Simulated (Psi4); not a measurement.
**SnCl2F2 (SMILES [F][Sn]([F])([Cl])[Cl]): wB97X/def2-SVP (core potential)**

Aim: the energy change on altering one bond length of SnCl2F2 at wB97X/def2-SVP (core potential), from 2 runs. 

The calculation is run with Psi4 1.11.

5 further runs of the same task are left out: 5 that didn't finish.

### Step 1. The structure to begin with

The species is SnCl2F2 (5 atoms), meant as a singlet with charge 0. SMILES: `[F][Sn]([F])([Cl])[Cl]`. Geometry: relaxed at PBE0-D4/def2-TZVP.

Bond lengths: F1–Sn2 1.887 Å, Sn2–F3 1.887 Å, Sn2–Cl4 2.271 Å, Sn2–Cl5 2.271 Å. Angles: F1–Sn2–F3 105.5°, F1–Sn2–Cl4 109.3°, F1–Sn2–Cl5 109.3°, F3–Sn2–Cl4 109.2°, F3–Sn2–Cl5 109.2°, Cl4–Sn2–Cl5 114.0°.

### Step 2. The energy at wB97X/def2-SVP (core potential)

cl2f2sn.json

```json
{
  "schema_name": "qcschema_input",
  "schema_version": 1,
  "molecule": {
    "schema_name": "qcschema_molecule",
    "schema_version": 2,
    "symbols": ["F", "Sn", "F", "Cl", "Cl"],
    "geometry": [-0.25700275, -0.60187777, 3.53662244, 0.05971535, -0.06916398, 0.02570028, 2.85159672, -2.04128216, -0.98851574, -3.4727497, -1.49855282, -1.94641791, 0.91273772, 4.07179288, -0.70562373],
    "molecular_charge": 0,
    "molecular_multiplicity": 1,
    "fix_symmetry": "c1",
    "fix_com": true,
    "fix_orientation": true
  },
  "driver": "energy",
  "model": {
    "method": "wb97x",
    "basis": "def2-SVP"
  },
  "keywords": {
    "puream": true,
    "e_convergence": 1e-09,
    "d_convergence": 1e-08,
    "scf_type": "pk",
    "dft_radial_points": 99,
    "dft_spherical_points": 590
  }
}
```

Run with:

```sh
$ psi4 --qcschema cl2f2sn.json -n 1 --memory 2200MB
```

stdout, shortened:

```text
[...]
    !!!  WARNING: ECP capability is in beta. Please check occupations closely.  !!!
[...]
  Running in c1 symmetry.
[...]
  Nuclear repulsion =  435.160609086283159
[...]
  Multiplicity = 1
[...]
  Nalpha       = 37
  Nbeta        = 37
[...]
    Number of basis functions: 90
[...]
   @RKS iter   1: -1333.90153904750582   -1.81130e+00   7.12102e-03 DIIS/ADIIS
[...]
   @RKS iter  12: -1334.06115951822221   -4.09273e-12   3.94042e-09 DIIS
[...]
    Orbital Energies [Eh]
    ---------------------
    Doubly Occupied:
       1A   -101.510939     2A   -101.510909     3A    -24.743196
       4A    -24.743165     5A     -9.583757     6A     -9.583741
       7A     -7.350817     8A     -7.350808     9A     -7.342324
      10A     -7.342312    11A     -7.342302    12A     -7.342295
      13A     -5.314117    14A     -3.664821    15A     -3.663731
      16A     -3.663187    17A     -1.316642    18A     -1.303576
      19A     -1.257923    20A     -1.249720    21A     -1.249259
      22A     -1.226034    23A     -1.195805    24A     -0.984578
      25A     -0.967842    26A     -0.674330    27A     -0.570563
      28A     -0.563737    29A     -0.562407    30A     -0.528066
      31A     -0.520977    32A     -0.520720    33A     -0.497802
      34A     -0.473009    35A     -0.470836    36A     -0.464264
[...]
  @RKS Final Energy: -1334.06115951822221
   => Energetics <=
    Nuclear Repulsion Energy =            435.1606090862831593
    One-Electron Energy =               -2792.4835908007153193
    Two-Electron Energy =                1094.3129049944980125
    DFT Exchange-Correlation Energy =     -71.0510827982883484
    Empirical Dispersion Energy =           0.0000000000000000
    VV10 Nonlocal Energy =                  0.0000000000000000
    Total Energy =                      -1334.0611595182222118
[...]
 Multipole Moments:
 ------------------------------------------------------------------------------------
     Multipole            Electronic (a.u.)      Nuclear  (a.u.)        Total (a.u.)
 ------------------------------------------------------------------------------------
 L = 1.  Multiply by 2.5417464519 to convert [e a0] to [Debye]
 Dipole X            :         18.5458180          -18.8551202           -0.3093023
 Dipole Y            :        -18.1219859           18.4350341            0.3130482
 Dipole Z            :         21.2746182          -21.5863414           -0.3117233
 Magnitude           :                                                    0.5392944
[...]
```

The result, in JSON:

```text
{
 "driver": "energy",
 "model": {
  "method": "wb97x",
  "basis": "def2-SVP"
 },
 "success": true,
 "return_result": -1334.0611595182222,
 "properties": {
  "calcinfo_nbasis": 90,
  "calcinfo_nmo": 90,
  "calcinfo_nalpha": 37,
  "calcinfo_nbeta": 37,
  "calcinfo_natom": 5,
  "nuclear_repulsion_energy": 435.16060908628316,
  "return_energy": -1334.0611595182222,
  "scf_one_electron_energy": -2792.4835908007153,
  "scf_two_electron_energy": 1094.312904994498,
  "scf_xc_energy": -71.05108279828835,
  "scf_dipole_moment": [-0.3093022551198352, 0.31304817056622625, -0.3117232665473466],
  "scf_total_energy": -1334.0611595182222,
  "scf_iterations": 12
 }
}
```

It took 9.6 s on 1 thread of Intel Xeon 6975P-C (Granite Rapids), shared host; peak memory 0.88 GiB.

### Step 3. The distorted shape, same level

calc.py

```python
import psi4

psi4.set_memory('2200 MB')
psi4.set_num_threads(1)
psi4.set_output_file('output.dat', False)

m = psi4.geometry("""
0 1
F      2.56890692     0.54160874     5.11428108
Sn     2.88562502     1.07432253     1.60335892
F      5.67750640    -0.89779565     0.58914291
Cl    -3.47274970    -1.49855282    -1.94641791
Cl     3.73864739     5.21527939     0.87203491
units au
symmetry c1
no_reorient
no_com
""")

psi4.set_options({
    'basis': 'def2-SVP',
    'puream': True,
    'e_convergence': 1e-09,
    'd_convergence': 1e-08,
    'scf_type': 'pk',
    'dft_radial_points': 99,
    'dft_spherical_points': 590,
})

E = psi4.energy('wb97x', molecule=m)
print('E =', round(E, 9))
for k, v in sorted(psi4.core.scalar_variables().items()):
    print(f'{k:45s} {v:18.10f}')
```

Run with:

```sh
$ python calc.py
```

output.dat, shortened:

```text
[...]
  Running in c1 symmetry.
[...]
  Nuclear repulsion =  368.963089853878898
[...]
  Multiplicity = 1
[...]
  Nalpha       = 37
  Nbeta        = 37
[...]
    Number of basis functions: 90
[...]
   @RKS iter   1: -1333.57100464577934   -1.88748e+00   7.87136e-03 DIIS/ADIIS
[...]
   @RKS iter  17: -1333.89067118136495   -1.36424e-11   9.94827e-09 DIIS
[...]
    Orbital Energies [Eh]
    ---------------------
    Doubly Occupied:
       1A   -101.542781     2A   -101.438747     3A    -24.775847
       4A    -24.775819     5A     -9.615401     6A     -9.507181
       7A     -7.382851     8A     -7.373919     9A     -7.373608
      10A     -7.277242    11A     -7.265007    12A     -7.264996
      13A     -5.345816    14A     -3.697537    15A     -3.694109
      16A     -3.693560    17A     -1.346509    18A     -1.333402
      19A     -1.284509    20A     -1.279844    21A     -1.278691
      22A     -1.253291    23A     -1.225314    24A     -1.005020
      25A     -0.866403    26A     -0.695362    27A     -0.595778
      28A     -0.587993    29A     -0.575772    30A     -0.556115
      31A     -0.550137    32A     -0.540896    33A     -0.498073
      34A     -0.494787    35A     -0.380955    36A     -0.380913
[...]
  @RKS Final Energy: -1333.89067118136495
   => Energetics <=
    Nuclear Repulsion Energy =            368.9630898538788983
    One-Electron Energy =               -2659.7958917437108539
    Two-Electron Energy =                1027.8878102181763552
    DFT Exchange-Correlation Energy =     -70.9456795097093220
    Empirical Dispersion Energy =           0.0000000000000000
    VV10 Nonlocal Energy =                  0.0000000000000000
    Total Energy =                      -1333.8906711813649508
[...]
 Multipole Moments:
 ------------------------------------------------------------------------------------
     Multipole            Electronic (a.u.)      Nuclear  (a.u.)        Total (a.u.)
 ------------------------------------------------------------------------------------
 L = 1.  Multiply by 2.5417464519 to convert [e a0] to [Debye]
 Dipole X            :       -141.1380827          142.2217310            1.0836483
 Dipole Y            :        -82.6550710           83.6137652            0.9586941
 Dipole Z            :        -67.9003863           68.3402011            0.4398149
 Magnitude           :                                                    1.5122253
[...]
```

Standard output:

```text
E = -1333.890671181
CURRENT ENERGY                                  -1333.8906711814
CURRENT REFERENCE ENERGY                        -1333.8906711814
DD SOLVATION ENERGY                                 0.0000000000
DFT FUNCTIONAL TOTAL ENERGY                     -1333.8906711814
DFT TOTAL ENERGY                                -1333.8906711814
DFT VV10 ENERGY                                     0.0000000000
DFT XC ENERGY                                     -70.9456795097
GRID ELECTRONS ALPHA                               36.9999965994
GRID ELECTRONS BETA                                36.9999965994
GRID ELECTRONS TOTAL                               73.9999931988
NUCLEAR REPULSION ENERGY                          368.9630898539
ONE-ELECTRON ENERGY                             -2659.7958917437
PCM POLARIZATION ENERGY                             0.0000000000
PE ENERGY                                           0.0000000000
SCF ITERATION ENERGY                            -1333.8906711814
SCF ITERATIONS                                     17.0000000000
SCF TOTAL ENERGY                                -1333.8906711814
TWO-ELECTRON ENERGY                              1027.8878102182
XC GRID RADIAL POINTS                              99.0000000000
XC GRID SPHERICAL POINTS                          590.0000000000
XC GRID TOTAL POINTS                           276884.0000000000
```

It took 10 s on 1 thread of Intel Xeon 6975P-C (Granite Rapids), shared host; peak memory 0.83 GiB.

### Step 4. What came out

At wB97X/def2-SVP (core potential):

| quantity | value |
| --- | --- |
| first shape: total energy | -1334.06116 Eh |
| first shape: dipole moment | 1.37 D |
| first shape: HOMO energy | -12.51 eV |
| first shape: LUMO energy | -0.96 eV |
| first shape: HOMO–LUMO gap | 11.54 eV |
| distorted shape: total energy | -1333.89067 Eh |
| distorted shape: dipole moment | 3.84 D |
| distorted shape: HOMO energy | -9.94 eV |
| distorted shape: LUMO energy | -5.10 eV |
| distorted shape: HOMO–LUMO gap | 4.84 eV |
| energy change with the Sn2–Cl4 bond stretched from 2.271 to 4.087 Å | 4.639 eV |

What this shows: With the Sn2–Cl4 bond stretched from 2.271 to 4.087 Å the energy rises by 4.64 eV (107 kcal/mol). The first shape isn't relaxed at this level, so the change isn't measured from a minimum. A restricted reference can't describe the breaking bond well at this length.
